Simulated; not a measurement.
# BiSe2: which structure is lowest, part 3 of 4

Aim: relax 2 candidate structures of BiSe2 by the same steps and rank them by energy.

DFT PBE, scalar-relativistic, plane waves, PAW. Earlier steps stand in the parts before.

**4. Relaxing cell and atoms (candidate A)**

File input.yaml:

```yaml
crystal:
  lattice:
    - [-1.8979839974, 1.8979839974, 5.2979936024]
    - [1.8979839974, -1.8979839974, 5.2979936024]
    - [1.8979839974, 1.8979839974, -5.2979936024]
  atoms:
    - { symbol: Bi, position: [0.0, 0.0, 0.0] }
    - { symbol: Se, position: [0.6470214623, 0.6470214623, 0.0] }
    - { symbol: Se, position: [0.3529785377, 0.3529785377, 0.0] }
basis:
  ecutwfc: 420
kpoints:
  mp_grid: { grid: [18, 18, 18] }
hamiltonian:
  xc: pbe
scf:
  occupations: { method: gaussian, width: 0.1 }
output:
  forces: true
  stress: true
  eigenvalues: true
  write_density: true
  write_potential: true
  elf: true
  volumetric_format: npy
relax:
  adjacent_minimum: "off"
  f_tol: 0.01
  max_steps: 80
  cell: { stress_tol: 0.05 }
```

On the command line:

```bash
dft run input.yaml --threads 1 --pin off --max-ram 2560MiB --backend cpu --events-out ev --progress --plain --runs-dir out
```

Log:

```text
Warning: RAYON_NUM_THREADS=1 ignored (pool sized by the plan → 1); use --threads N
Engine: dft, x86_64-unknown-linux-gnu
Pseudopotentials: kind: paw
Pseudopotential: Bi, paw, valence charge 15, recommended cutoff 420 eV (normal), Bi.paw
Pseudopotential: Se, paw, valence charge 16, recommended cutoff 420 eV (normal), Se.paw
Functional definition: PBE
  parameter kappa = 0.804
  parameter beta = 0.06672455060314922
  exchange = pbe_x(kappa = kappa, mu = beta*pi^2/3)
  correlation = pbe_c(beta = beta)
Crystal: 3 atoms, lattice volume = 76.341 Å³
Basis set: ecut = 420 eV, 1485 PW (Γ), exchange–correlation on 80×80×80 points (8 copies of the dense FFT grid, shifted against one another)
Bands: 29, of which v1, the nominal top of the filled ones, is band 24 counted from 1 (23 counted from 0)
Symmetry: 16 space group operations
Space group: I4/mmm (ITA 139), of the structure as read, at distance tolerance 4.2e-5 Å
k-points: 480 of 5832
Non-local potential: Bi, projectors of the file, l = 0: 2, l = 1: 2, l = 2: 2, l = 3: 2
Non-local potential: Se, projectors of the file, l = 0: 2, l = 1: 2, l = 2: 3, l = 3: 1
PAW form: soft (Blöchl's): semilocal exchange-correlation on the pseudo side does not see the compensation charge
PAW one-centre angular grid: Bi, 590 points (default); XC on 64 Gauss nodes
PAW one-centre angular grid: Se, 590 points (default); XC on 64 Gauss nodes
Initial density: superposition of atomic densities (neutral atoms: chi_scale 0, normalization atom), corrected by the library's trained network
Initial wavefunctions: pseudopotential atomic-orbital guess
Functional: x = pbe(κ = 0.804, μ = 0.2195149727645171), c = pbe(β = 0.06672455060314922)
SCF iter   1: F=—  HF=-23334.545393 eV  |F-HF|=—  |Δ(HF+E_count)|=         —  Δρ=1.82e-3  dr2=2.90e-3  ethr=1.77e-3  ⟨swp⟩=6.2  Hψ=58316  notcnv=0
preconditioner: auto → Kerker (q_TF=auto, 2.516 Å⁻¹)  [metal: Δε(μ)=0.002 eV  Ē_g=9.906 eV  σ=0.100 eV  W_gap=0.01  n_scr=24 (ndim 8)  ℏωp=17.5 eV  f_vac=0.000  D(μ)=2.10/eV (n_scr^D=10)]
SCF iter   2: F=—  HF=-23334.544177 eV  |F-HF|=—  |Δ(HF+E_count)|=   1.22e-3  Δρ=1.07e-3  dr2=1.03e-3  ethr=6.17e-6  ⟨swp⟩=2.9  Hψ=32295  notcnv=0
SCF iter   3: F=—  HF=-23334.544292 eV  |F-HF|=—  |Δ(HF+E_count)|=   1.15e-4  Δρ=3.42e-4  dr2=1.93e-4  ethr=2.20e-6  ⟨swp⟩=2.0  Hψ=24515  notcnv=0
SCF iter   4: F=—  HF=-23334.544225 eV  |F-HF|=—  |Δ(HF+E_count)|=   6.75e-5  Δρ=1.80e-4  dr2=5.50e-5  ethr=4.11e-7  ⟨swp⟩=2.0  Hψ=24638  notcnv=0
SCF iter   5: F=—  HF=-23334.544212 eV  |F-HF|=—  |Δ(HF+E_count)|=   1.24e-5  Δρ=6.18e-5  dr2=1.01e-5  ethr=1.17e-7  ⟨swp⟩=2.0  Hψ=19881  notcnv=0
SCF iter   6: F=—  HF=-23334.544211 eV  |F-HF|=—  |Δ(HF+E_count)|=   1.53e-6  Δρ=3.54e-5  dr2=8.21e-7  ethr=2.15e-8  ⟨swp⟩=2.9  Hψ=23852  notcnv=0
SCF iter   7: F=-23334.544211 eV  HF=-23334.544211 eV  |F-HF|=3.46e-9  |Δ(HF+E_count)|=   1.14e-7  Δρ=8.24e-6  dr2=5.99e-8  ethr=2.13e-10  ⟨swp⟩=11.1  Hψ=107830  notcnv=0
SCF 1 converged in 7 iterations: F = -23334.544211 eV  dr2 = 5.99e-8
relax step   1: F+E_penalty+E_count = -23334.54421094 eV  Δ(F+E_penalty+E_count) = +0.000e0 eV  max|allowed force component| = 3.258e-2 eV/Å  Δτ_max = 0.0000 Å  P = +0.066 GPa  Ω = 76.341 Å³  (7 SCF iters, dr2 threshold 1.00e-7 eV, accepted)
Crystal: 3 atoms, lattice volume = 76.527 Å³
Initial density: handed on by an earlier stage of this run
Initial wavefunctions: those handed on with the density
iter 1 solved again at ethr=4.63e-7 eV; its pass at ethr=3.10e-3 eV (dr2=2.18e-4 eV) is discarded
SCF iter   1: F=—  HF=-23334.544785 eV  |F-HF|=—  |Δ(HF+E_count)|=         —  Δρ=3.90e-4  dr2=2.05e-4  ethr=4.63e-7  ⟨swp⟩=2.0  Hψ=68255  notcnv=0
preconditioner: auto → Kerker (q_TF=auto, 2.515 Å⁻¹)  [metal: Δε(μ)=0.008 eV  Ē_g=9.897 eV  σ=0.100 eV  W_gap=0.05  n_scr=24 (ndim 8)  ℏωp=17.5 eV  f_vac=0.000  D(μ)=2.08/eV (n_scr^D=10)]
SCF iter   2: F=—  HF=-23334.544750 eV  |F-HF|=—  |Δ(HF+E_count)|=   3.54e-5  Δρ=2.06e-4  dr2=6.59e-5  ethr=4.37e-7  ⟨swp⟩=1.0  Hψ=13938  notcnv=0
SCF iter   3: F=—  HF=-23334.544736 eV  |F-HF|=—  |Δ(HF+E_count)|=   1.36e-5  Δρ=3.74e-5  dr2=3.44e-6  ethr=1.40e-7  ⟨swp⟩=2.1  Hψ=17749  notcnv=0
SCF iter   4: F=—  HF=-23334.544735 eV  |F-HF|=—  |Δ(HF+E_count)|=   1.07e-6  Δρ=2.31e-5  dr2=9.89e-7  ethr=7.32e-9  ⟨swp⟩=2.0  Hψ=25213  notcnv=0
SCF iter   5: F=—  HF=-23334.544735 eV  |F-HF|=—  |Δ(HF+E_count)|=   2.43e-7  Δρ=8.83e-6  dr2=1.11e-7  ethr=2.11e-9  ⟨swp⟩=2.0  Hψ=16694  notcnv=0
SCF iter   6: F=-23334.544735 eV  HF=-23334.544735 eV  |F-HF|=2.55e-9  |Δ(HF+E_count)|=   1.18e-8  Δρ=2.86e-6  dr2=8.19e-9  ethr=1.41e-10  ⟨swp⟩=9.0  Hψ=91010  notcnv=0
SCF 2 converged in 6 iterations: F = -23334.544735 eV  dr2 = 8.19e-9
relax step   2: F+E_penalty+E_count = -23334.54473508 eV  Δ(F+E_penalty+E_count) = -5.241e-4 eV  max|allowed force component| = 1.436e-2 eV/Å  Δτ_max = 0.0066 Å  P = +0.019 GPa  Ω = 76.527 Å³  energy of the carried Pulay correction = -2.631e-5 eV  (6 SCF iters, dr2 threshold 6.63e-8 eV, accepted)
Crystal: 3 atoms, lattice volume = 76.633 Å³
iter 1 solved again at ethr=1.38e-7 eV; its pass at ethr=3.10e-3 eV (dr2=6.47e-5 eV) is discarded
SCF iter   1: F=—  HF=-23334.544831 eV  |F-HF|=—  |Δ(HF+E_count)|=         —  Δρ=2.40e-4  dr2=6.25e-5  ethr=1.38e-7  ⟨swp⟩=2.5  Hψ=65569  notcnv=0
preconditioner: auto → Kerker (q_TF=auto, 2.515 Å⁻¹)  [metal: Δε(μ)=0.006 eV  Ē_g=9.894 eV  σ=0.100 eV  W_gap=0.03  n_scr=24 (ndim 8)  ℏωp=17.5 eV  f_vac=0.000  D(μ)=2.08/eV (n_scr^D=10)]
SCF iter   2: F=—  HF=-23334.544818 eV  |F-HF|=—  |Δ(HF+E_count)|=   1.24e-5  Δρ=1.24e-4  dr2=1.87e-5  ethr=1.33e-7  ⟨swp⟩=1.1  Hψ=13957  notcnv=0
SCF iter   3: F=—  HF=-23334.544810 eV  |F-HF|=—  |Δ(HF+E_count)|=   8.43e-6  Δρ=1.87e-5  dr2=7.13e-7  ethr=3.97e-8  ⟨swp⟩=2.1  Hψ=17347  notcnv=0
SCF iter   4: F=—  HF=-23334.544808 eV  |F-HF|=—  |Δ(HF+E_count)|=   1.35e-6  Δρ=9.64e-6  dr2=1.61e-7  ethr=1.52e-9  ⟨swp⟩=2.0  Hψ=25229  notcnv=0
SCF iter   5: F=—  HF=-23334.544808 eV  |F-HF|=—  |Δ(HF+E_count)|=   5.07e-8  Δρ=4.13e-6  dr2=2.84e-8  ethr=3.43e-10  ⟨swp⟩=2.0  Hψ=25231  notcnv=0
SCF iter   6: F=-23334.544808 eV  HF=-23334.544808 eV  |F-HF|=1.05e-9  |Δ(HF+E_count)|=   1.61e-9  Δρ=1.42e-6  dr2=2.85e-9  ethr=2.74e-11  ⟨swp⟩=8.1  Hψ=79732  notcnv=0
SCF 3 converged in 6 iterations: F = -23334.544808 eV  dr2 = 2.85e-9
relax step   3: F+E_penalty+E_count = -23334.54480836 eV  Δ(F+E_penalty+E_count) = -7.329e-5 eV  max|allowed force component| = 1.081e-3 eV/Å  Δτ_max = 0.0050 Å  P = +0.027 GPa  Ω = 76.633 Å³  energy of the carried Pulay correction = -4.120e-5 eV  (6 SCF iters, dr2 threshold 1.29e-8 eV, accepted)
Initial wavefunctions: pseudopotential atomic-orbital guess (no wavefunctions were taken with the density)
iter 1 solved again at ethr=1.07e-7 eV; its pass at ethr=3.10e-3 eV (dr2=5.01e-5 eV) is discarded
SCF iter   1: F=—  HF=-23334.544611 eV  |F-HF|=—  |Δ(HF+E_count)|=         —  Δρ=1.74e-4  dr2=4.81e-7  ethr=1.07e-7  ⟨swp⟩=3.2  Hψ=96752  notcnv=0
preconditioner: auto → Kerker (q_TF=auto, 2.515 Å⁻¹)  [metal: Δε(μ)=0.007 eV  Ē_g=9.893 eV  σ=0.100 eV  W_gap=0.04  n_scr=24 (ndim 8)  ℏωp=17.5 eV  f_vac=0.000  D(μ)=2.08/eV (n_scr^D=10)]
SCF iter   2: F=—  HF=-23334.544788 eV  |F-HF|=—  |Δ(HF+E_count)|=   1.77e-4  Δρ=8.81e-5  dr2=1.25e-7  ethr=1.02e-9  ⟨swp⟩=2.1  Hψ=19582  notcnv=0
SCF iter   3: F=—  HF=-23334.544848 eV  |F-HF|=—  |Δ(HF+E_count)|=   6.05e-5  Δρ=5.91e-7  dr2=5.09e-10  ethr=2.65e-10  ⟨swp⟩=2.0  Hψ=16309  notcnv=0
SCF iter   4: F=—  HF=-23334.544848 eV  |F-HF|=—  |Δ(HF+E_count)|=  1.60e-10  Δρ=2.68e-7  dr2=1.78e-10  ethr=1.00e-12  ⟨swp⟩=8.7  Hψ=85805  notcnv=0
SCF iter   5: F=-23334.544848 eV  HF=-23334.544848 eV  |F-HF|=1.82e-11  |Δ(HF+E_count)|=  7.28e-12  Δρ=1.08e-7  dr2=2.66e-11  ethr=1.00e-12  ⟨swp⟩=4.7  Hψ=67964  notcnv=0
SCF 4 converged in 5 iterations: F = -23334.544848 eV  dr2 = 2.66e-11
relax step   4: F+E_penalty+E_count = -23334.54484801 eV  Δ(F+E_penalty+E_count) = -3.965e-5 eV  max|allowed force component| = 1.086e-3 eV/Å  Δτ_max = 0.0000 Å  P = +0.027 GPa  Ω = 76.633 Å³  stress off target by 3.82e-2 GPa  SCF on the basis re-selected at this cell (its energy is not comparable with the rows above)  (5 SCF iters)
basis re-selected at this cell: Δ(F+E_penalty+E_count) = -3.965e-5 eV, ΔP = -0.000 GPa vs the last step (what re-selecting the basis moved, of the pressure what is left beyond the Pulay correction that the steps carried, after the strain that the cell walked since its last selection, with what the two solves' SCF thresholds leave and, on support functions, any second-order correction that the steps lacked; it is no measure of the basis error at this ecutwfc). This SCF's stress stands 3.82e-2 GPa from its target on what of the cell is left free (relax.cell.stress_tol is 5.00e-2 GPa) and its largest allowed force component is 1.09e-3 eV/Å (relax.f_tol is 1.00e-2 eV/Å): within both
SCF converged after 5 iterations
Free energy (F): -23334.544848 eV
Harris-Foulkes:  -23334.544848 eV  (|F-HF|=1.82e-11)
Internal energy: -23334.534445 eV  (E = F + TS)
E sigma→0 (E₀):  -23334.539646 eV
Entropy (-TS):   -0.010403 eV (-3.468 meV/atom)
Fermi energy:    9.995245 eV
--- Per-component energies (eV) ---
  E_band       = -808.605659
  E_kinetic    = 535.571307
  E_local      = -5946.022762  (includes V_loc(G=0)·N_el)
  E_nonlocal   = -628.346129
  E_hartree    = 2709.814228
  E_xc         = -359.311758
  E_vxc        = -339.869442  (∫ρ·V_xc dr)
  E_paw        = -14486.007089  (= ΣΔE_a)
  E_vpaw       = 150.434415  (= ΣTr[D̂ρ^β])
  E_aug_tail   = -0.001616  (compensation charges beyond the density's cutoff)
  E_ewald      = -5160.230626
  E_smearing   = -0.010403  (= −TS)
  E_closure    = -0.000000  (closes the sum)
  Σ components = -23334.544848   (vs F -23334.544848, Δ=0.00e0)
--- Forces (eV/Å), atoms counted from 1 ---
  atom   1  Bi     0.00000000     0.00000000     0.00000000
  atom   2  Se     0.00000000     0.00000000     0.00108621
  atom   3  Se     0.00000000     0.00000000    -0.00108621
  max |Σ_I F_I| component: 2.26e-17 eV/Å
--- Stress (GPa, compression-positive) ---
        0.021066       0.000000      -0.000000
        0.000000       0.021066      -0.000000
        0.000000       0.000000       0.038242
  P = ⅓ Tr σ = 0.0268 GPa (0.268 kbar)
--- Band table (eV; the first three rows and the last of 480) ---
  k-point 0: bands = ["-37.4568", "-37.4528", "-37.4376", "-37.4376", "-37.4376", "-37.4376", "-37.3859", "-37.3854", "-37.3850", "-37.3850", "-13.3187", "-13.2733", "-13.2457", "-13.2430", "-13.2430", "-4.5684", "-1.7402", "0.5296", "6.5098", "7.9269", "7.9269", "8.3625", "8.8183", "8.8183", "13.2680", "14.3665", "14.3665", "14.8759", "15.8357"]
  k-point 1: bands = ["-37.4568", "-37.4528", "-37.4376", "-37.4376", "-37.4376", "-37.4375", "-37.3859", "-37.3854", "-37.3850", "-37.3850", "-13.3161", "-13.2721", "-13.2470", "-13.2438", "-13.2435", "-4.5159", "-1.7272", "0.4927", "6.2399", "7.7954", "7.8345", "8.3698", "8.7157", "9.4188", "13.2383", "13.8737", "14.1765", "15.3034", "16.0446"]
  k-point 2: bands = ["-37.4568", "-37.4528", "-37.4378", "-37.4376", "-37.4376", "-37.4374", "-37.3859", "-37.3853", "-37.3850", "-37.3850", "-13.3083", "-13.2688", "-13.2507", "-13.2459", "-13.2451", "-4.3603", "-1.6925", "0.3845", "5.8683", "7.2592", "7.4479", "8.4447", "9.2026", "10.1725", "12.7951", "13.1805", "13.9914", "16.1504", "16.6325"]
  k-point 479: bands = ["-37.4574", "-37.4523", "-37.4387", "-37.4387", "-37.4364", "-37.4364", "-37.3858", "-37.3855", "-37.3851", "-37.3849", "-13.3188", "-13.2731", "-13.2457", "-13.2427", "-13.2427", "-3.9908", "-2.9197", "0.8225", "7.2242", "7.2242", "8.6159", "8.9866", "10.1855", "10.1855", "10.6512", "13.6549", "13.6549", "14.1203", "15.6046"]
--- Relaxed structure (3 steps of the walk, 3 accepted, 1 SCFs on fresh bases) ---
  F+E_penalty+E_count = -23334.54484801 eV   max|allowed force component| = 1.086e-3 eV/Å   (the final SCF, on the basis selected at the relaxed cell)
  cell:  # Å, volume = 76.6328 Å³
    - [-1.9032603807612491, 1.9032603807612491, 5.288814422037712]
    - [1.9032603807612491, -1.9032603807612491, 5.288814422037712]
    - [1.9032603807612491, 1.9032603807612491, -5.288814422037712]
  atoms:
    - { symbol: Bi, position: [-2.7285855837811465e-20, -2.728585583781149e-20, 2.1140083669320544e-36] }
    - { symbol: Se, position: [0.6459342180156399, 0.6459342180156399, -6.6244214176461e-35] }
    - { symbol: Se, position: [0.35406578198436006, 0.35406578198436006, -3.065257949186064e-35] }
```

It took 5 min on 1 thread of Intel Xeon Platinum 8259CL at 2.50GHz (Skylake/Cascade Lake), shared host; peak memory 1.1 GiB.

Relaxation path:

| step | energy from step 1 (eV/cell) | largest force component (eV/Å) | pressure (GPa) | volume (Å³) |
| --- | --- | --- | --- | --- |
| 1 | 0.0000 | 0.0326 | 0.07 | 76.34 |
| 2 | -0.0005 | 0.0144 | 0.02 | 76.53 |
| 3 | -0.0006 | 0.0011 | 0.03 | 76.63 |
| 4 | -0.0006 | 0.0011 | 0.03 | 76.63 |

Step 1 is the start. Step 4 repeats the geometry before it on a plane-wave basis chosen anew for that cell, so its energy need not be comparable with the rows above.

Lengths and angles in the start's conventional setting:

|  | before | after | change |
| --- | --- | --- | --- |
| a (Å) | 3.796 | 3.807 | +0.3 % |
| b (Å) | 3.796 | 3.807 | +0.3 % |
| c (Å) | 10.596 | 10.578 | -0.2 % |
| volume (Å³/atom) | 25.45 | 25.54 | +0.4 % |
| shortest distance (Å) | 3.103 | 3.087 | -0.5 % |
| space group (0.01 Å) | I4/mmm | I4/mmm | same |

Forces and stress were held to the start's 16 operations: a distortion of lower symmetry was not tested.

The maps below are laid out on this run's own conventional cell (a, b, c = 3.807, 3.807, 10.578 Å).

Density in a lattice plane of the grid's cell (edges 3.81 and 10.58 Å, at 0.000 of the third edge), which holds Bi and Se.

Values in e/Å³, 12 rows by 6 columns:
```
 1.29  0.49  0.13  0.08  0.13  0.50
 0.07  0.06  0.06  0.06  0.06  0.06
 0.39  0.22  0.07  0.04  0.07  0.23
29.19  2.23  0.22  0.06  0.22  2.23
 2.43  0.70  0.18  0.08  0.18  0.70
 0.19  0.14  0.09  0.07  0.09  0.14
 2.43  0.70  0.18  0.08  0.18  0.70
29.19  2.23  0.22  0.06  0.22  2.23
 0.39  0.23  0.07  0.04  0.07  0.22
 0.07  0.06  0.06  0.06  0.06  0.06
 1.29  0.50  0.13  0.08  0.13  0.49
 8.20  3.47  0.25  0.07  0.25  3.47
```
Columns run along the first of these edges and rows up along the second, over one cell in 6 and 12 even steps from the bottom left corner. Atoms in the plane (fractional): Bi at (0.00, 0.00), Se at (0.00, 0.65), Se at (0.00, 0.35).

ELF in the same plane.

Ten even steps from ' ' (0.03) to '@' (0.79):
```
::====..  ..====
++==::..  ..::==
....          ..
::..          ..
@@%%==      ==%%
%%@@@@--  --@@@@
..##@@++  ++@@##
**@@@@==  ==@@@@
####++..  ..++##
::::..      ..::
####++..  ..++##
**@@@@==  ==@@@@
..##@@++  ++@@##
%%@@@@--  --@@@@
@@%%==      ==%%
::..          ..
....          ..
++==::..  ..::==
::====..  ..====
##::++::  ::++::
```
Columns run along the first of these edges and rows up along the second, over one cell in 8 and 20 even steps from the bottom left corner. Atoms in the plane (fractional): Bi at (0.00, 0.00), Se at (0.00, 0.65), Se at (0.00, 0.35).

Both are smooth fields of the valence electrons: close to the nuclei they are not physical.

The highest ELF values outside the cores: 0.81 in the shell around Se, 0.8 Å from Se; 0.81 beside Se, off the lines to its neighbours, 0.8 Å from Se.

**5. Candidate B: tetragonal zirconia type (P4_2/nmc, No. 137)**

It takes space group P4_2/nmc (No. 137, tetragonal). The conventional cell has a = 5.001 Å, b = 5.001 Å, c = 7.199 Å, α = 90.00°, β = 90.00°, γ = 90.00°. Around Bi (site symmetry -4m2) lie 8 Se at 2.90 to 3.29 Å. Se (site symmetry 2mm) has 4 Bi at 2.90 to 3.29 Å as nearest neighbours.

```
CELL_PARAMETERS angstrom
5.00086 0.00000 0.00000
0.00000 5.00086 0.00000
0.00000 0.00000 7.19931
ATOMIC_POSITIONS crystal
Bi 0.00000 0.00000 0.00000
Bi 0.50000 0.50000 0.50000
Se 0.00000 0.50000 0.20300
Se 0.00000 0.50000 0.70300
Se 0.50000 0.00000 0.29700
Se 0.50000 0.00000 0.79700
```

**6. A first look at the start (candidate B)**

File input.yaml:

```yaml
crystal:
  lattice:
    - [5.0008566726, 0.0, 0.0]
    - [0.0, 5.0008566726, 0.0]
    - [0.0, 0.0, 7.199308972]
  atoms:
    - { symbol: Bi, position: [0.0, 0.0, 0.0] }
    - { symbol: Bi, position: [0.5, 0.5, 0.5] }
    - { symbol: Se, position: [0.0, 0.5, 0.203] }
    - { symbol: Se, position: [0.0, 0.5, 0.703] }
    - { symbol: Se, position: [0.5, 0.0, 0.297] }
    - { symbol: Se, position: [0.5, 0.0, 0.797] }
basis:
  ecutwfc: 420
kpoints:
  mp_grid: { grid: [4, 4, 4] }
hamiltonian:
  xc: pbe
scf:
  occupations: { method: gaussian, width: 0.1 }
  lower_state_search: "off"
output:
  forces: true
  stress: true
  eigenvalues: true
```

On the command line:

```bash
dft run input.yaml --threads 1 --pin off --max-ram 2560MiB --backend cpu --events-out ev --progress --plain --runs-dir out
```

Log, cut to the lines that bear on the results:

```text
Warning: RAYON_NUM_THREADS=1 ignored (pool sized by the plan → 1); use --threads N
[...]
Pseudopotentials: kind: paw
Pseudopotential: Bi, paw, valence charge 15, recommended cutoff 420 eV (normal), Bi.paw
Pseudopotential: Se, paw, valence charge 16, recommended cutoff 420 eV (normal), Se.paw
Functional definition: PBE
[...]
Crystal: 6 atoms, lattice volume = 180.044 Å³
[...]
  atom   3  Se     0.00000000     0.00000000     0.06669591
  atom   4  Se     0.00000000     0.00000000     0.06669591
  atom   5  Se     0.00000000     0.00000000    -0.06669591
  atom   6  Se     0.00000000     0.00000000    -0.06669591
[...]
--- Stress (GPa, compression-positive) ---
       -0.463693       0.000000       0.000000
        0.000000      -0.463693       0.000000
        0.000000       0.000000      -0.118909
  P = ⅓ Tr σ = -0.3488 GPa (-3.488 kbar)
--- Band table (eV; the first three rows and the last of 18) ---
[...]
```

Wall time 14 s (1 thread of Intel Xeon Platinum 8259CL at 2.50GHz (Skylake/Cascade Lake), shared host); peak memory 0.54 GiB.

The probe gives pressure -0.3 GPa, largest force 0.07 eV/Å, gap on this mesh none (metal). By this gap the next run takes a mesh of 8×8×6.

(Continued in part 4 of 4.)
